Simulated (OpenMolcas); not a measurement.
# Fe³⁺ with 5 ligands (fluoride): CASSCF and CASPT2 levels and susceptibility, part 2 of 2

Which state of Fe³⁺ lies lowest among these ligands, how large is the field, and what χT follows?

OpenMolcas 26.06; ANO-RCC-VDZP, DKH2, active space 5 electrons in 5 orbitals (3d), orbitals: per spin and parity. Surroundings: 5 ligands (fluoride, ammonia on the axis) in square pyramid coordination (Cs) at 1.89 Å, the axial distance 2.200 Å. Ligand basis ANO-RCC-VDZP.

### 7 CASPT2: IPEA 0.25, imaginary shift 0.1 (closed shells correlated: 3s 3p of the metal, with ligand shells; the Frozen line counts the rest)

Input file a.inp:

```
>>> COPY JOB001 $Project.JobIph
&CASPT2
Multistate=1 1
Frozen=10
IPEA=0.25
Imaginary=0.1
MaxIter=60
WThr=0.0 0.3 0.05
PrWF=0.5
NoMix
>>> COPY JOB002 $Project.JobIph
&CASPT2
Multistate=24 1 2 3 4 5 6 7 8 9 10 11 12 13 14 15 16 17 18 19 20 21 22
23 24
NoMult
Frozen=10
IPEA=0.25
Imaginary=0.1
MaxIter=60
WThr=0.0 0.3 0.05
PrWF=0.5
NoMix
>>> COPY JOB003 $Project.JobIph
&CASPT2
Multistate=75 1 2 3 4 5 6 7 8 9 10 11 12 13 14 15 16 17 18 19 20 21 22
23 24 25 26 27 28 29 30 31 32 33 34 35 36 37 38 39 40 41 42 43 44 45 46
47 48 49 50 51 52 53 54 55 56 57 58 59 60 61 62 63 64 65 66 67 68 69 70
71 72 73 74 75
NoMult
Frozen=10
IPEA=0.25
Imaginary=0.1
MaxIter=60
WThr=0.0 0.3 0.05
PrWF=0.5
NoMix
```

Command:

```sh
OMP_NUM_THREADS=1 MOLCAS_MEM=2457 MOLCAS_PROJECT=a pymolcas a.inp > a.log
```

Standard output:

```text
Orbital specifications:
      -----------------------

      Symmetry species                           1
                                                 a
      Frozen orbitals                           10
      Inactive orbitals                         24
      Active orbitals                            5
      Secondary orbitals                        80
      Deleted orbitals                           0
      Number of basis functions                119
Type of calculation                        SS-CASPT2
      Fock operator                              state-specific
      IPEA shift                                 0.25
      Real shift                                 0.00
      Imaginary shift                            0.10
      The input orbitals will be transformed to quasi-canonical
Reference energy:       -1726.2330844786
      E2 (Non-variational):      -1.4202298585
      Shift correction:          -0.0011641073
      E2 (Variational):          -1.4213939659
      Total energy:           -1727.6544784444
      Residual norm:              0.0000006994
      Reference weight:           0.74019
      Contributions to the CASPT2 correlation energy
      Active & Virtual Only:         -0.0585970433
      One Inactive Excited:          -0.2038221106
      Two Inactive Excited:          -1.1578107046
::    CASPT2 Root  1     Total energy:  -1727.65447844
Orbital specifications:
      -----------------------

      Symmetry species                           1
                                                 a
      Frozen orbitals                           10
      Inactive orbitals                         24
      Active orbitals                            5
      Secondary orbitals                        80
      Deleted orbitals                           0
      Number of basis functions                119
Type of calculation                        SS-CASPT2
      Fock operator                              state-specific
      IPEA shift                                 0.25
      Real shift                                 0.00
      Imaginary shift                            0.10
      The input orbitals will be transformed to quasi-canonical
Reference energy:       -1726.1258466093
      E2 (Non-variational):      -1.4610518648
      Shift correction:          -0.0012142708
      E2 (Variational):          -1.4622661356
      Total energy:           -1727.5881127449
      Residual norm:              0.0000005485
      Reference weight:           0.73310
      Contributions to the CASPT2 correlation energy
      Active & Virtual Only:         -0.0656898244
      One Inactive Excited:          -0.2125167175
      Two Inactive Excited:          -1.1828453229
Reference energy:       -1726.1224940954
      E2 (Non-variational):      -1.4651068301
      Shift correction:          -0.0013060241
      E2 (Variational):          -1.4664128543
      Total energy:           -1727.5889069497
      Residual norm:              0.0000006759
      Reference weight:           0.73008
      Contributions to the CASPT2 correlation energy
      Active & Virtual Only:         -0.0663294259
      One Inactive Excited:          -0.2150740631
      Two Inactive Excited:          -1.1837033411
::    CASPT2 Root  1     Total energy:  -1727.58811274
::    CASPT2 Root  2     Total energy:  -1727.58890695
::    CASPT2 Root  3     Total energy:  -1727.58891940
::    CASPT2 Root  4     Total energy:  -1727.56775373
::    CASPT2 Root  5     Total energy:  -1727.53824455
::    CASPT2 Root  6     Total energy:  -1727.53825513
::    CASPT2 Root  7     Total energy:  -1727.53268557
::    CASPT2 Root  8     Total energy:  -1727.53088808
::    CASPT2 Root  9     Total energy:  -1727.52959429
::    CASPT2 Root 10     Total energy:  -1727.51624502
::    CASPT2 Root 11     Total energy:  -1727.51630397
::    CASPT2 Root 12     Total energy:  -1727.51798221
::    CASPT2 Root 13     Total energy:  -1727.50376409
::    CASPT2 Root 14     Total energy:  -1727.50410612
::    CASPT2 Root 15     Total energy:  -1727.49008976
::    CASPT2 Root 16     Total energy:  -1727.49006752
::    CASPT2 Root 17     Total energy:  -1727.45784557
::    CASPT2 Root 18     Total energy:  -1727.44969723
::    CASPT2 Root 19     Total energy:  -1727.43527215
::    CASPT2 Root 20     Total energy:  -1727.43532243
::    CASPT2 Root 21     Total energy:  -1727.42065769
::    CASPT2 Root 22     Total energy:  -1727.38795315
::    CASPT2 Root 23     Total energy:  -1727.36777843
::    CASPT2 Root 24     Total energy:  -1727.36776342
Orbital specifications:
      -----------------------

      Symmetry species                           1
                                                 a
      Frozen orbitals                           10
      Inactive orbitals                         24
      Active orbitals                            5
      Secondary orbitals                        80
      Deleted orbitals                           0
      Number of basis functions                119
Type of calculation                        SS-CASPT2
      Fock operator                              state-specific
      IPEA shift                                 0.25
      Real shift                                 0.00
      Imaginary shift                            0.10
      The input orbitals will be transformed to quasi-canonical
Reference energy:       -1726.0718386109
      E2 (Non-variational):      -1.4820821153
      Shift correction:          -0.0013319308
      E2 (Variational):          -1.4834140461
      Total energy:           -1727.5552526571
      Residual norm:              0.0000005521
      Reference weight:           0.72792
      Contributions to the CASPT2 correlation energy
      Active & Virtual Only:         -0.0660661676
      One Inactive Excited:          -0.2217951584
      Two Inactive Excited:          -1.1942207893
Reference energy:       -1726.0655014304
      E2 (Non-variational):      -1.4834036677
      Shift correction:          -0.0011083129
      E2 (Variational):          -1.4845119805
      Total energy:           -1727.5500134109
      Residual norm:              0.0000007053
      Reference weight:           0.72673
      Contributions to the CASPT2 correlation energy
      Active & Virtual Only:         -0.0659262664
      One Inactive Excited:          -0.2255940250
      Two Inactive Excited:          -1.1918833763
::    CASPT2 Root  1     Total energy:  -1727.55525266
::    CASPT2 Root  2     Total energy:  -1727.55001341
::    CASPT2 Root  3     Total energy:  -1727.55001227
::    CASPT2 Root  4     Total energy:  -1727.53561140
::    CASPT2 Root  5     Total energy:  -1727.53263687
::    CASPT2 Root  6     Total energy:  -1727.52933566
::    CASPT2 Root  7     Total energy:  -1727.52960424
::    CASPT2 Root  8     Total energy:  -1727.52960115
::    CASPT2 Root  9     Total energy:  -1727.52617527
::    CASPT2 Root 10     Total energy:  -1727.51578417
::    CASPT2 Root 11     Total energy:  -1727.51578230
::    CASPT2 Root 12     Total energy:  -1727.50513667
::    CASPT2 Root 13     Total energy:  -1727.50513548
::    CASPT2 Root 14     Total energy:  -1727.49248295
::    CASPT2 Root 15     Total energy:  -1727.49101087
::    CASPT2 Root 16     Total energy:  -1727.49926245
::    CASPT2 Root 17     Total energy:  -1727.48438870
::    CASPT2 Root 18     Total energy:  -1727.49257131
::    CASPT2 Root 19     Total energy:  -1727.48689455
::    CASPT2 Root 20     Total energy:  -1727.48689369
::    CASPT2 Root 21     Total energy:  -1727.48848689
::    CASPT2 Root 22     Total energy:  -1727.47643716
::    CASPT2 Root 23     Total energy:  -1727.47643690
::    CASPT2 Root 24     Total energy:  -1727.47634259
::    CASPT2 Root 25     Total energy:  -1727.47839606
::    CASPT2 Root 26     Total energy:  -1727.44069361
::    CASPT2 Root 27     Total energy:  -1727.44069221
::    CASPT2 Root 28     Total energy:  -1727.45061727
::    CASPT2 Root 29     Total energy:  -1727.44895192
::    CASPT2 Root 30     Total energy:  -1727.44749499
```

This run: 11 min of run time, 1 thread of Arm Neoverse V1, shared host.

SS-CASPT2: lowest energy less the reference's lowest, -1.4214 hartree; reference weights 0.707 to 0.740.

Spin-free states:

| state | degeneracy | E (cm-1) |
| --- | --- | --- |
| sextet | 1 | 0 |
| quartet | 2 | 14390 |
| quartet | 1 | 14566 |
| quartet | 1 | 19034 |
| doublet | 1 | 21778 |
| doublet | 2 | 22928 |
| quartet | 2 | 25509 |
| doublet | 1 | 26088 |
| quartet | 1 | 26730 |
| doublet | 1 | 26741 |
| quartet | 1 | 27125 |
| doublet | 2 | 27407 |
| quartet | 1 | 27409 |
| doublet | 1 | 27466 |
| doublet | 1 | 28159 |
| quartet | 1 | 29957 |
| quartet | 2 | 30332 |
| doublet | 2 | 30440 |
| doublet | 2 | 32777 |
| quartet | 1 | 33003 |
| quartet | 1 | 33078 |
| doublet | 1 | 34066 |
| doublet | 1 | 35535 |
| doublet | 1 | 35554 |

With spin-orbit coupling:

```tsv
E (cm-1)	Degeneracy	2S+1	g
0	2	6	2.00 6.00 6.00
1	2	6	0.06 0.06 6.00
3	2	6	0.06 0.06 10.01
14150	2	4	3.51 3.51 4.96
14300	2	4	0.56 2.34 2.34
14340	2	4	1.50 1.62 1.62
14520	2	4	1.20 1.20 3.25
14660	2	4	0.17 0.17 3.85
14720	2	4	1.49 2.81 2.81
19040	2	4	0.00 0.00 5.83
19060	2	4	1.94 3.68 3.68
21720	2	2	1.40 3.42 3.42
22870	2	2	1.54 1.54 2.13
23000	2	2	0.77 0.77 1.53
25400	2	4	1.76 1.76 5.28
25490	2	4	1.21 1.89 1.89
25530	2	4	0.59 0.59 1.90
25610	2	4	0.90 0.90 6.12
25920	2	2	1.63 1.82 1.82
26650	2	2	1.23 1.23 1.81
26740	2	4	1.27 1.27 2.66
26830	2	4	1.95 3.84 3.84
27060	2	4	0.34 0.34 5.13
27120	2	4	1.75 3.29 3.29
```

Powder χT (cm³ K/mol): 4.26 at 2 K, 4.36 at 5 K, 4.38 at 10 K, 4.38 at 20 K, 4.38 at 50 K, 4.38 at 100 K, 4.38 at 150 K, 4.38 at 200 K, 4.38 at 250 K, 4.38 at 300 K.

### 8 The methods side by side

A. CASSCF
B. SS-CASPT2, IPEA 0.25, imaginary shift 0.1 (closed shells correlated: 3s 3p of the metal, with ligand shells; the Frozen line counts the rest)

| method | ground state | first gap with spin-orbit (cm-1) | χT at 300 K |
| --- | --- | --- | --- |
| A | sextet | 0.5 | 4.39 |
| B | sextet | 0.9 | 4.38 |

### 9 Outcome

What follows sums up all 2 parts.

| quantity | value |
| --- | --- |
| method | SS-CASPT2, IPEA 0.25, imaginary shift 0.1 (closed shells correlated: 3s 3p of the metal, with ligand shells; the Frozen line counts the rest) |
| spin-free ground state | sextet, 1-fold in its orbital part |
| lowest level | 2-fold, g = 2.00, 6.00, 6.00 |
| next level | 0.9 cm⁻¹ |
| χT at 300 K | 4.38 cm³ K/mol |
| effective moment at 300 K | 5.92 μB |

Cost by method:

| method | time of its own steps | time with the reference |
| --- | --- | --- |
| A. CASSCF | 64 s | 64 s |
| B. SS-CASPT2, IPEA 0.25, imaginary shift 0.1, +3s 3p | 11 min | 12 min |

Times are of one thread on a shared host.

In words: The spin-free ground state (sextet) is 1-fold and keeps the highest spin of the shell. χT at 300 K is 4.38, against 4.39 cm³ K/mol for the spin alone; near agreement at one temperature doesn't show that the orbital moment is quenched. An active space of the d shell alone favours high spin; real ions in strong fields can be low spin. CASPT2 does not keep the components of a term degenerate, and the means are used. With metal d orbitals alone active, the gaps between spin states are rough; where two lie within a few thousand cm-1, their order is open.
